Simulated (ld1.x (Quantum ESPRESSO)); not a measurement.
**Curium: generating and testing a PAW potential**

Aim: build the potential from the settings below, then test how well it stands in for the atom: other configurations, scattering, ghost states and the plane-wave cutoff that it needs.

Program: ld1.x (Quantum ESPRESSO) 7.5. Reference atom: PBE, scalar-relativistic, spherical and spin-unpolarised. All values are calculated.

### Step 1. The design

Typed settings, in words:

* element: curium (Cm, Z = 96)
* type: PAW
* frozen core: [Xe] 4f14 5d10
* valence charge: 18
* reference configuration: 5f7 6s2 6p6 6d1 7s2 7p0
* partial waves: 6s (bound): rcut 2.02, rcutus 2.38 bohr; 7s (bound): rcut 2.02, rcutus 2.38 bohr; 6p (bound): rcut 2.38, rcutus 2.70 bohr; 7p (bound, empty): rcut 2.38, rcutus 2.70 bohr; 6d (bound): rcut 2.34, rcutus 3.22 bohr; 6d channel at 0.25 Ry: rcut 2.34, rcutus 3.22 bohr; 5f (bound): rcut 1.46, rcutus 1.60 bohr; 5f channel at 1.8 Ry: rcut 1.46, rcutus 1.60 bohr
* local potential: all-electron potential smoothed inside 3.12 bohr (lloc = -1)
* core correction: Bessel-smoothed model core, default radius (core density twice the valence density)
* augmentation charge: BG, radius 1.30 bohr

The outer shells as boxes (Hund's rule for the drawing; the calculation is spin-unpolarised):

```
[Xe] core
4f [↑↓][↑↓][↑↓][↑↓][↑↓][↑↓][↑↓]
5d [↑↓][↑↓][↑↓][↑↓][↑↓]
5f [↑ ][↑ ][↑ ][↑ ][↑ ][↑ ][↑ ]
6s [↑↓]
6p [↑↓][↑↓][↑↓]
6d [↑ ][  ][  ][  ][  ]
7s [↑↓]
7p [  ][  ][  ]
```

An earlier all-electron run gives the scale for the radii.

All-electron outer shells of the reference configuration (PBE, scalar-relativistic, ld1.x):

| shell | level (eV) | outermost node (bohr) | outermost maximum (bohr) |
| --- | --- | --- | --- |
| 5p | -247.49 | 0.38 | 0.65 |
| 5d | -121.04 | 0.40 | 0.73 |
| 6s | -56.05 | 0.72 | 1.23 |
| 6p | -25.95 | 0.82 | 1.49 |
| 5f | -6.80 | 0.40 | 0.91 |
| 7s | -4.53 | 1.60 | 3.23 |
| 6d | -2.01 | 0.98 | 2.25 |
| 7p | -1.11 | 2.06 | 4.82 |

### Step 2. Generating the potential

The input, Cm.in:

```
 &input
   title='Cm', zed=96., rel=1, dft='PBE', iswitch=3,
   config='[Rn] 5f7 6d1 7s2 7p0',
   nld=4, rlderiv=3.50, eminld=-6.0, emaxld=5.0, deld=0.02
 /
 &inputp
   pseudotype=3, lpaw=.true., tm=.true., lloc=-1, rcloc=3.12,
   nlcc=.true., new_core_ps=.true.,
   which_augfun='BG', rmatch_augfun=1.30,
   file_pseudopw='Cm.UPF', file_wfcaegen='ae.wfc', file_wfcncgen='nc.wfc', file_beta='beta', file_chi='chi', file_wfcusgen='us.wfc'
 /
8
6S  1  0   2.00   0.00  2.02  2.38  0.0
7S  2  0   2.00   0.00  2.02  2.38  0.0
6P  2  1   6.00   0.00  2.38  2.70  0.0
7P  3  1   0.00   0.00  2.38  2.70  0.0
6D  3  2   1.00   0.00  2.34  3.22  0.0
6D  3  2   0.00   0.25  2.34  3.22  0.0
5F  4  3   7.00   0.00  1.46  1.60  0.0
5F  4  3   0.00   1.80  1.46  1.60  0.0
 &test
   configts(1)='5f7 6s2 6p6 6d1 7s2 7p0'
 /
```

Launch:

```bash
$ ld1.x < Cm.in > Cm.out
```

What the program wrote to Cm.out (without the banner and most projector matrices):

```text
     Program LD1 v.7.5
     --------------------------- All-electron run ----------------------------

     Cm
     scalar relativistic calculation

     atomic number is 96.00
     dft =PBE   lsd =0 sic =0 latt =0  beta=0.20 tr2=1.0E-14
     Exchange-correlation= PBE
                           (   1   4   3   4   0   0   0)
     mesh =1295 r(mesh) = 100.54967 a.u. xmin = -7.00 dx = 0.01250
     1 Ry =  13.60569312 eV, c = 137.03599908

     n l     nl                  e(Ry)          e(Ha)          e(eV)
     1 0     1S 1( 2.00)     -9480.2851     -4740.1425   -128985.8495
     2 0     2S 1( 2.00)     -1802.1916      -901.0958    -24520.0662
     2 1     2P 1( 6.00)     -1471.7735      -735.8868    -20024.4991
     3 0     3S 1( 2.00)      -461.4382      -230.7191     -6278.1860
     3 1     3P 1( 6.00)      -370.7350      -185.3675     -5044.1065
     4 0     4S 1( 2.00)      -120.7101       -60.3550     -1642.3446
     4 1     4P 1( 6.00)       -91.1636       -45.5818     -1240.3438
     3 2     3D 1(10.00)      -297.6655      -148.8328     -4049.9459
     5 0     5S 1( 2.00)       -27.5122       -13.7561      -374.3226
     5 1     5P 1( 6.00)       -18.1903        -9.0951      -247.4914
     4 2     4D 1(10.00)       -63.3729       -31.6865      -862.2323
     6 0     6S 1( 2.00)        -4.1198        -2.0599       -56.0523
     5 2     5D 1(10.00)        -8.8965        -4.4482      -121.0430
     4 3     4F 1(14.00)       -34.5674       -17.2837      -470.3137
     6 1     6P 1( 6.00)        -1.9073        -0.9536       -25.9496
     5 3     5F 1( 7.00)        -0.4998        -0.2499        -6.7995
     6 2     6D 1( 1.00)        -0.1475        -0.0737        -2.0065
     7 0     7S 1( 2.00)        -0.3327        -0.1663        -4.5265
     7 1     7P 1( 0.00)        -0.0818        -0.0409        -1.1125

     final scf error:  4.9E-15 reached in  34 iterations

     Etot =  -62451.317556 Ry,  -31225.658778 Ha, -849693.461798 eV

     Ekin =   75031.873197 Ry,   37515.936599 Ha, 1020860.641167 eV
     Encl = -159527.234796 Ry,  -79763.617398 Ha,-2170478.601395 eV
     Eh   =   23064.046772 Ry,   11532.023386 Ha,  313802.342558 eV
     Exc  =   -1020.002730 Ry,    -510.001365 Ha,  -13877.844128 eV

     normalization and overlap integrals

     s(1S/1S) =  1.000000  <r> =   0.0128  <r2> =    0.0002  r(max) =   0.0075
     s(2S/2S) =  1.000000  <r> =   0.0536  <r2> =    0.0034  r(max) =   0.0450
     s(2P/2P) =  1.000000  <r> =   0.0506  <r2> =    0.0031  r(max) =   0.0392
     s(3S/3S) =  1.000000  <r> =   0.1385  <r2> =    0.0220  r(max) =   0.1285
     s(3P/3P) =  1.000000  <r> =   0.1439  <r2> =    0.0240  r(max) =   0.1318
     s(4S/4S) =  1.000000  <r> =   0.2986  <r2> =    0.1006  r(max) =   0.2860
     s(4P/4P) =  1.000000  <r> =   0.3237  <r2> =    0.1189  r(max) =   0.3082
     s(3D/3D) =  1.000000  <r> =   0.1312  <r2> =    0.0201  r(max) =   0.1079
     s(5S/5S) =  1.000000  <r> =   0.6128  <r2> =    0.4196  r(max) =   0.5831
     s(5P/5P) =  1.000000  <r> =   0.6923  <r2> =    0.5377  r(max) =   0.6526
     s(4D/4D) =  1.000000  <r> =   0.3351  <r2> =    0.1291  r(max) =   0.3082
     s(6S/6S) =  1.000000  <r> =   1.3433  <r2> =    2.0162  r(max) =   1.2345
     s(5D/5D) =  1.000000  <r> =   0.8043  <r2> =    0.7343  r(max) =   0.7303
     s(4F/4F) =  1.000000  <r> =   0.3275  <r2> =    0.1250  r(max) =   0.2653
     s(6P/6P) =  1.000000  <r> =   1.6819  <r2> =    3.1899  r(max) =   1.4891
     s(5F/5F) =  1.000000  <r> =   1.2305  <r2> =    1.8751  r(max) =   0.9145
     s(6D/6D) =  1.000000  <r> =   3.2064  <r2> =   12.6184  r(max) =   2.2494
     s(7S/7S) =  1.000000  <r> =   3.8264  <r2> =   16.6147  r(max) =   3.2322
     s(7P/7P) =  1.000000  <r> =   5.9891  <r2> =   41.5126  r(max) =   4.8218

     ------------------------ End of All-electron run ------------------------

     --------------------- Generating PAW atomic setup --------------------

      Generating local potential from pseudized AE potential:
      Matching radius rcloc =   3.1200

      Local pseudo, rcloc= 3.113 Estimated cut-off energy=     2.54 Ry

      Computing core charge for nlcc:

       r > 0.95 : true rho core
      Core charge pseudized with two Bessel functions
      Integrated core pseudo-charge :  30.65
      Wfc-us  6S rcutus= 2.365  Estimated cut-off energy=    10.24 Ry
      Wfc-us  7S rcutus= 2.365  Estimated cut-off energy=    20.70 Ry
      Wfc-us  6P rcutus= 2.680  Estimated cut-off energy=    12.00 Ry
      Wfc-us  7P rcutus= 2.680  Estimated cut-off energy=    22.11 Ry
      Wfc-us  6D rcutus= 3.192  Estimated cut-off energy=    11.21 Ry
      Wfc-us  6D rcutus= 3.192  Estimated cut-off energy=    13.18 Ry
      Wfc-us  5F rcutus= 1.585  Estimated cut-off energy=    63.23 Ry
      Wfc-us  5F rcutus= 1.585  Estimated cut-off energy=    97.67 Ry

     Required augmentation: BG   radius:    1.300000
     Message from routine us2paw:
     WARNING: using Bloechl style augmentation functions is not a good idea, as analytical overlap are not implemented in pwscf: use BESSEL or GAUSS instead.
     Message from routine us2paw:
     WARNING: using Bloechl style augmentation functions is not a good idea, as analytical overlap are not implemented in pwscf: use BESSEL or GAUSS instead.
     Message from routine us2paw:
     WARNING: using Bloechl style augmentation functions is not a good idea, as analytical overlap are not implemented in pwscf: use BESSEL or GAUSS instead.
     Message from routine us2paw:
     WARNING: using Bloechl style augmentation functions is not a good idea, as analytical overlap are not implemented in pwscf: use BESSEL or GAUSS instead.
     [... 1 repeated line left out ...]
     WARNING: using Bloechl style augmentation functions is not a good idea, as analytical overlap are not implemented in pwscf: use BESSEL or GAUSS instead.
     [... 1 repeated line left out ...]
     WARNING: using Bloechl style augmentation functions is not a good idea, as analytical overlap are not implemented in pwscf: use BESSEL or GAUSS instead.
     [... 1 repeated line left out ...]
     WARNING: using Bloechl style augmentation functions is not a good idea, as analytical overlap are not implemented in pwscf: use BESSEL or GAUSS instead.
     [... 1 repeated line left out ...]
     WARNING: using Bloechl style augmentation functions is not a good idea, as analytical overlap are not implemented in pwscf: use BESSEL or GAUSS instead.
     [... 1 repeated line left out ...]
     WARNING: using Bloechl style augmentation functions is not a good idea, as analytical overlap are not implemented in pwscf: use BESSEL or GAUSS instead.
     [... 1 repeated line left out ...]
     WARNING: using Bloechl style augmentation functions is not a good idea, as analytical overlap are not implemented in pwscf: use BESSEL or GAUSS instead.
     [... 1 repeated line left out ...]
     WARNING: using Bloechl style augmentation functions is not a good idea, as analytical overlap are not implemented in pwscf: use BESSEL or GAUSS instead.
     [... 1 repeated line left out ...]
     WARNING: using Bloechl style augmentation functions is not a good idea, as analytical overlap are not implemented in pwscf: use BESSEL or GAUSS instead.
     [... 1 repeated line left out ...]
     WARNING: using Bloechl style augmentation functions is not a good idea, as analytical overlap are not implemented in pwscf: use BESSEL or GAUSS instead.
     [... 1 repeated line left out ...]
     WARNING: using Bloechl style augmentation functions is not a good idea, as analytical overlap are not implemented in pwscf: use BESSEL or GAUSS instead.
     [... 1 repeated line left out ...]
     WARNING: using Bloechl style augmentation functions is not a good idea, as analytical overlap are not implemented in pwscf: use BESSEL or GAUSS instead.
     [... 1 repeated line left out ...]
     WARNING: using Bloechl style augmentation functions is not a good idea, as analytical overlap are not implemented in pwscf: use BESSEL or GAUSS instead.
     [... 1 repeated line left out ...]
     WARNING: using Bloechl style augmentation functions is not a good idea, as analytical overlap are not implemented in pwscf: use BESSEL or GAUSS instead.
     [... 1 repeated line left out ...]
     WARNING: using Bloechl style augmentation functions is not a good idea, as analytical overlap are not implemented in pwscf: use BESSEL or GAUSS instead.
     [... 1 repeated line left out ...]
     WARNING: using Bloechl style augmentation functions is not a good idea, as analytical overlap are not implemented in pwscf: use BESSEL or GAUSS instead.
     [... 1 repeated line left out ...]
     WARNING: using Bloechl style augmentation functions is not a good idea, as analytical overlap are not implemented in pwscf: use BESSEL or GAUSS instead.
     [... 1 repeated line left out ...]
     WARNING: using Bloechl style augmentation functions is not a good idea, as analytical overlap are not implemented in pwscf: use BESSEL or GAUSS instead.
     [... 1 repeated line left out ...]
     WARNING: using Bloechl style augmentation functions is not a good idea, as analytical overlap are not implemented in pwscf: use BESSEL or GAUSS instead.
     [... 1 repeated line left out ...]
     WARNING: using Bloechl style augmentation functions is not a good idea, as analytical overlap are not implemented in pwscf: use BESSEL or GAUSS instead.
     [... 1 repeated line left out ...]
     WARNING: using Bloechl style augmentation functions is not a good idea, as analytical overlap are not implemented in pwscf: use BESSEL or GAUSS instead.
     [... 1 repeated line left out ...]
     WARNING: using Bloechl style augmentation functions is not a good idea, as analytical overlap are not implemented in pwscf: use BESSEL or GAUSS instead.
     [... 1 repeated line left out ...]
     WARNING: using Bloechl style augmentation functions is not a good idea, as analytical overlap are not implemented in pwscf: use BESSEL or GAUSS instead.
     [... 1 repeated line left out ...]
     WARNING: using Bloechl style augmentation functions is not a good idea, as analytical overlap are not implemented in pwscf: use BESSEL or GAUSS instead.
     [... 1 repeated line left out ...]
     WARNING: using Bloechl style augmentation functions is not a good idea, as analytical overlap are not implemented in pwscf: use BESSEL or GAUSS instead.
     [... 1 repeated line left out ...]
     WARNING: using Bloechl style augmentation functions is not a good idea, as analytical overlap are not implemented in pwscf: use BESSEL or GAUSS instead.
     Gaussians generated with zeta:    19.563609

     Estimated PAW energy =-1181.139252 Ryd

     The PAW screened D coefficients
    -0.86366     0.65497     0.00000     0.00000     0.00000     0.00000
     0.00000     0.00000
     0.65497     0.12979     0.00000     0.00000     0.00000     0.00000
     0.00000     0.00000
     0.00000     0.00000    -1.17949    -0.09703     0.00000     0.00000
     0.00000     0.00000
     0.00000     0.00000    -0.09703    -0.17270     0.00000     0.00000
     0.00000     0.00000
     0.00000     0.00000     0.00000     0.00000    -0.16551    -0.11494
     0.00000     0.00000
     0.00000     0.00000     0.00000     0.00000    -0.11494    -0.07763
     0.00000     0.00000
     0.00000     0.00000     0.00000     0.00000     0.00000     0.00000
    -5.18086    -3.37048
     0.00000     0.00000     0.00000     0.00000     0.00000     0.00000
    -3.37048    -3.50175

     The PAW descreened D coefficients (US)
    -4.03045    -3.03194     0.00000     0.00000     0.00000     0.00000
     0.00000     0.00000
    -3.03194    -2.51503     0.00000     0.00000     0.00000     0.00000
     0.00000     0.00000
     0.00000     0.00000    -0.04308    -1.65627     0.00000     0.00000
     0.00000     0.00000
     0.00000     0.00000    -1.65627    -1.31636     0.00000     0.00000
     0.00000     0.00000
     0.00000     0.00000     0.00000     0.00000     0.65990     0.55577
     0.00000     0.00000
     0.00000     0.00000     0.00000     0.00000     0.55577     0.46123
     0.00000     0.00000
     0.00000     0.00000     0.00000     0.00000     0.00000     0.00000
    -1.97848    -1.70711
     0.00000     0.00000     0.00000     0.00000     0.00000     0.00000
    -1.70711    -2.75201

     ------------------- End of pseudopotential generation -------------------

     [... the all-electron block is printed once more ...]


     Computing logarithmic derivative in   3.50581
     Computing logarithmic derivative in   3.50581
     Computing the partial wave expansion
     R is outside the sphere for l=    0 j= 0.00
     R is outside the sphere for l=    0 j= 0.00
     R is outside the sphere for l=    1 j= 0.00
     R is outside the sphere for l=    1 j= 0.00
     R is outside the sphere for l=    2 j= 0.00
     R is outside the sphere for l=    2 j= 0.00
     R is outside the sphere for l=    3 j= 0.00
     R is outside the sphere for l=    3 j= 0.00

     ---------------------- Testing the pseudopotential ----------------------

     Cm
     scalar relativistic calculation

     atomic number is 96.00   valence charge is 18.00
     dft = SLA  PW   PBX  PBC   lsd =0 sic =0 latt =0  beta=0.20 tr2=1.0E-14
     mesh =1295 r(mesh) = 100.54967 xmin = -7.00 dx = 0.01250

     n l     nl             e AE (Ry)        e PS (Ry)    De AE-PS (Ry)
     4 3     5F   1( 7.00)       -0.49976       -0.49977        0.00001
     1 0     6S   1( 2.00)       -4.11977       -4.11974       -0.00003
     2 1     6P   1( 6.00)       -1.90726       -1.90726       -0.00000
     3 2     6D   1( 1.00)       -0.14747       -0.14747        0.00000
     2 0     7S   1( 2.00)       -0.33269       -0.33267       -0.00001
     3 1     7P   1( 0.00)       -0.08176       -0.08176       -0.00001

     eps = 1.8E-15  iter = 12

     Etot =  -62451.317556 Ry,  -31225.658778 Ha, -849693.461798 eV
     Etotps = -1181.139252 Ry,    -590.569626 Ha,  -16070.218192 eV

     Ekin =     391.779040 Ry,     195.889520 Ha,    5330.425385 eV
     Encl =    -726.547000 Ry,    -363.273500 Ha,   -9885.175515 eV
     Ehrt =     173.631397 Ry,      86.815699 Ha,    2362.375507 eV
     Ecxc =   -1020.002689 Ry,    -510.001344 Ha,  -13877.843569 eV
     (Ecc =    -102.126341 Ry,     -51.063170 Ha,   -1389.499653 eV)

     ---------------------- End of pseudopotential test ----------------------
```

Wall time 1.9 s (1 thread of Neoverse-V2, shared host). This counts the later configuration tests of the new file too.

Partial waves on a coarse radial grid (AE all-electron, PS pseudo):

```csv
r (bohr),6d AE,6d PS,7p AE,7p PS
0.161,0.0389,0.0009,-0.0024,-0.0213
0.322,0.1080,0.0068,-0.0388,-0.0804
0.483,-0.1572,0.0221,0.0935,-0.1649
0.644,-0.2558,0.0497,0.0900,-0.2568
0.805,-0.1733,0.0908,-0.0025,-0.3372
0.966,-0.0134,0.1448,-0.0983,-0.3905
1.127,0.1534,0.2089,-0.1602,-0.4072
1.288,0.2964,0.2793,-0.1830,-0.3854
1.449,0.4072,0.3508,-0.1737,-0.3308
1.610,0.4867,0.4185,-0.1421,-0.2539
1.771,0.5398,0.4778,-0.0966,-0.1672
1.932,0.5720,0.5250,-0.0439,-0.0815
2.093,0.5882,0.5581,0.0115,-0.0042
2.254,0.5926,0.5770,0.0664,0.0621
2.415,0.5886,0.5827,0.1190,0.1185
2.576,0.5786,0.5778,0.1682,0.1682
2.737,0.5646,0.5653,0.2133,0.2133
2.898,0.5478,0.5483,0.2540,0.2540
3.059,0.5292,0.5293,0.2904,0.2904
3.220,0.5096,0.5096,0.3225,0.3225
3.381,0.4893,0.4893,0.3504,0.3504
3.542,0.4687,0.4687,0.3743,0.3743
3.703,0.4480,0.4480,0.3945,0.3945
3.864,0.4274,0.4274,0.4111,0.4111
4.025,0.4070,0.4070,0.4243,0.4243
4.186,0.3870,0.3870,0.4345,0.4345
```

[end of part 1 of 2]
